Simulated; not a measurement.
# The first electron to leave Kr⁴⁺

Aim: remove one electron from each of the outer sub-shells of Kr⁴⁺ ([Ar] 3d10 4s2 4p2) in turn, let the ion relax, and find the cheapest removal. The parent's configuration is the lowest that an earlier search found at this level.

The numbers are computed with a radial shooting solver on a logarithmic mesh, Libxc functionals (non-relativistic Kohn-Sham, PBE, spin-polarised, spherical densities, point nucleus; open shells are filled with parallel spins first), except any that are marked as measured or tabulated.

## (1) What is computed

| Quantity | Value |
| --- | --- |
| element | krypton (Z = 36) |
| charge | +4 |
| electrons | 32 |
| configuration | [Ar] 3d10 4s2 4p2 |

Outer shells as boxes (Hund's rule):

Kr⁴⁺
```
[Ar] core
3d [↑↓][↑↓][↑↓][↑↓][↑↓]
4s [↑↓]
4p [↑ ][↑ ][  ]
```

In the logs a row gives level, spin channel, occupation and eigenvalue; Etot, Ekin, Encl (electron-nucleus), Eh (Hartree) and Exc are energies, all in hartree; err is the last residual, it the number of iterations.

## (2) The parent, Kr⁴⁺

The parent was computed earlier with the same settings: E = -2748.829746 hartree. Its outer levels (eV):

| level | occupation | energy (eV) |
| --- | --- | --- |
| 3p up | 3 | -249.54 |
| 3p down | 3 | -249.22 |
| 3d up | 5 | -139.71 |
| 3d down | 5 | -139.33 |
| 4s up | 1 | -72.769 |
| 4s down | 1 | -69.984 |
| 4p up | 2 | -57.445 |
| 4p down | 0 | -54.651 |

## (3) Remove 4p: [Ar] 3d10 4s2 4p1

The run's settings:

```text
Z 36
configuration [Ar] 3d10 4s2 4p1
relativity non-relativistic
functional pbe,pbe
spin polarised
nucleus point
```

Log:

```text
1s      1   1.0000        -513.59683106
2s      1   1.0000         -69.12551302
2p      1   3.0000         -62.80197878
3s      1   1.0000         -12.05514165
3p      1   3.0000          -9.80435510
3d      1   5.0000          -5.76581166
4s      1   1.0000          -3.18388869
4p      1   1.0000          -2.59854731
1s      2   1.0000        -513.59273111
2s      2   1.0000         -69.12334913
2p      2   3.0000         -62.79810762
3s      2   1.0000         -12.04932316
3p      2   3.0000          -9.79769254
3d      2   5.0000          -5.75772517
4s      2   1.0000          -3.12419689
4p      2   0.0000          -2.53843714
Etot -2746.4759478990914
Ekin 2745.059852935672
Encl -6481.469627232282
Eh 1082.874328798634
Exc -92.94050240111576
err 3.6682157806180017e-09
it 14
```

E − E(parent) = 64.050 eV.

## (4) Remove 4s: [Ar] 3d10 4s1 4p2

The run's settings:

```text
Z 36
configuration [Ar] 3d10 4s1 4p2
relativity non-relativistic
functional pbe,pbe
spin polarised
nucleus point
```

Log:

```text
1s      1   1.0000        -513.63573096
2s      1   1.0000         -69.16393316
2p      1   3.0000         -62.84056994
3s      1   1.0000         -12.10030918
3p      1   3.0000          -9.84992842
3d      1   5.0000          -5.81208628
4s      1   1.0000          -3.25128582
4p      1   2.0000          -2.66152494
1s      2   1.0000        -513.62214937
2s      2   1.0000         -69.15598120
2p      2   3.0000         -62.82891318
3s      2   1.0000         -12.07946257
3p      2   3.0000          -9.82664033
3d      2   5.0000          -5.78439507
4s      2   0.0000          -3.07188421
4p      2   0.0000          -2.47619388
Etot -2746.0054120618
Ekin 2744.6062747464425
Encl -6479.3669953802055
Eh 1081.7683473570441
Exc -93.01303878508142
err 5.115242430505852e-09
it 14
```

E − E(parent) = 76.854 eV.

## (5) Remove 3d: [Ar] 3d9 4s2 4p2

The run's settings:

```text
Z 36
configuration [Ar] 3d9 4s2 4p2
relativity non-relativistic
functional pbe,pbe
spin polarised
nucleus point
```

Log:

```text
1s      1   1.0000        -514.28392066
2s      1   1.0000         -69.89807739
2p      1   3.0000         -63.56579164
3s      1   1.0000         -12.64403146
3p      1   3.0000         -10.39108340
3d      1   5.0000          -6.36140243
4s      1   1.0000          -3.36452207
4p      1   2.0000          -2.75564522
1s      2   1.0000        -514.27470184
2s      2   1.0000         -69.84848110
2p      2   3.0000         -63.52464354
3s      2   1.0000         -12.57079085
3p      2   3.0000         -10.31564893
3d      2   4.0000          -6.27946318
4s      2   1.0000          -3.24365840
4p      2   0.0000          -2.63668163
Etot -2743.136080786893
Ekin 2741.7424521379417
Encl -6457.735087829868
Eh 1064.9943970508011
Exc -92.13784214576822
err 2.9288342963742492e-09
it 14
```

E − E(parent) = 154.93 eV.

## (6) Remove 3p: [Ne] 3s2 3p5 3d10 4s2 4p2

The run's settings:

```text
Z 36
configuration [Ne] 3s2 3p5 3d10 4s2 4p2
relativity non-relativistic
functional pbe,pbe
spin polarised
nucleus point
```

Log:

```text
1s      1   1.0000        -514.49288517
2s      1   1.0000         -69.87062315
2p      1   3.0000         -63.57279988
3s      1   1.0000         -12.65171172
3p      1   3.0000         -10.39922759
3d      1   5.0000          -6.35125327
4s      1   1.0000          -3.36581893
4p      1   2.0000          -2.75658511
1s      2   1.0000        -514.45236692
2s      2   1.0000         -69.84576244
2p      2   3.0000         -63.53140723
3s      2   1.0000         -12.56688978
3p      2   2.0000         -10.31317135
3d      2   5.0000          -6.27339674
4s      2   1.0000          -3.24638751
4p      2   0.0000          -2.63895785
Etot -2739.098119188963
Ekin 2737.703835336978
Encl -6449.415829242247
Eh 1064.6109084286682
Exc -91.99703371236234
err 3.4359087919124724e-09
it 14
```

E − E(parent) = 264.81 eV.

## (7) All runs together

| case | final configuration | Δ-SCF (eV) | −ε of the level emptied (eV) |
| --- | --- | --- | --- |
| remove 4p | [Ar] 3d10 4s2 4p1 | 64.050 | 57.445 |
| remove 4s | [Ar] 3d10 4s1 4p2 | 76.854 | 69.984 |
| remove 3d | [Ar] 3d9 4s2 4p2 | 154.93 | 139.33 |
| remove 3p | [Ne] 3s2 3p5 3d10 4s2 4p2 | 264.81 | 249.22 |

Removal from 4p costs least (64.050 eV), ahead of 4s (76.854 eV). 4p is also the highest occupied level of the parent. NIST lists 64.7 eV (semi-empirical), between the same two configurations. Open shells are spherical and high-spin; term and fine-structure splittings are not resolved.

Time and hardware: 5 timed runs behind this took 0.18 to 0.19 s of wall time each (median 0.19 s), on one thread (processor not recorded).
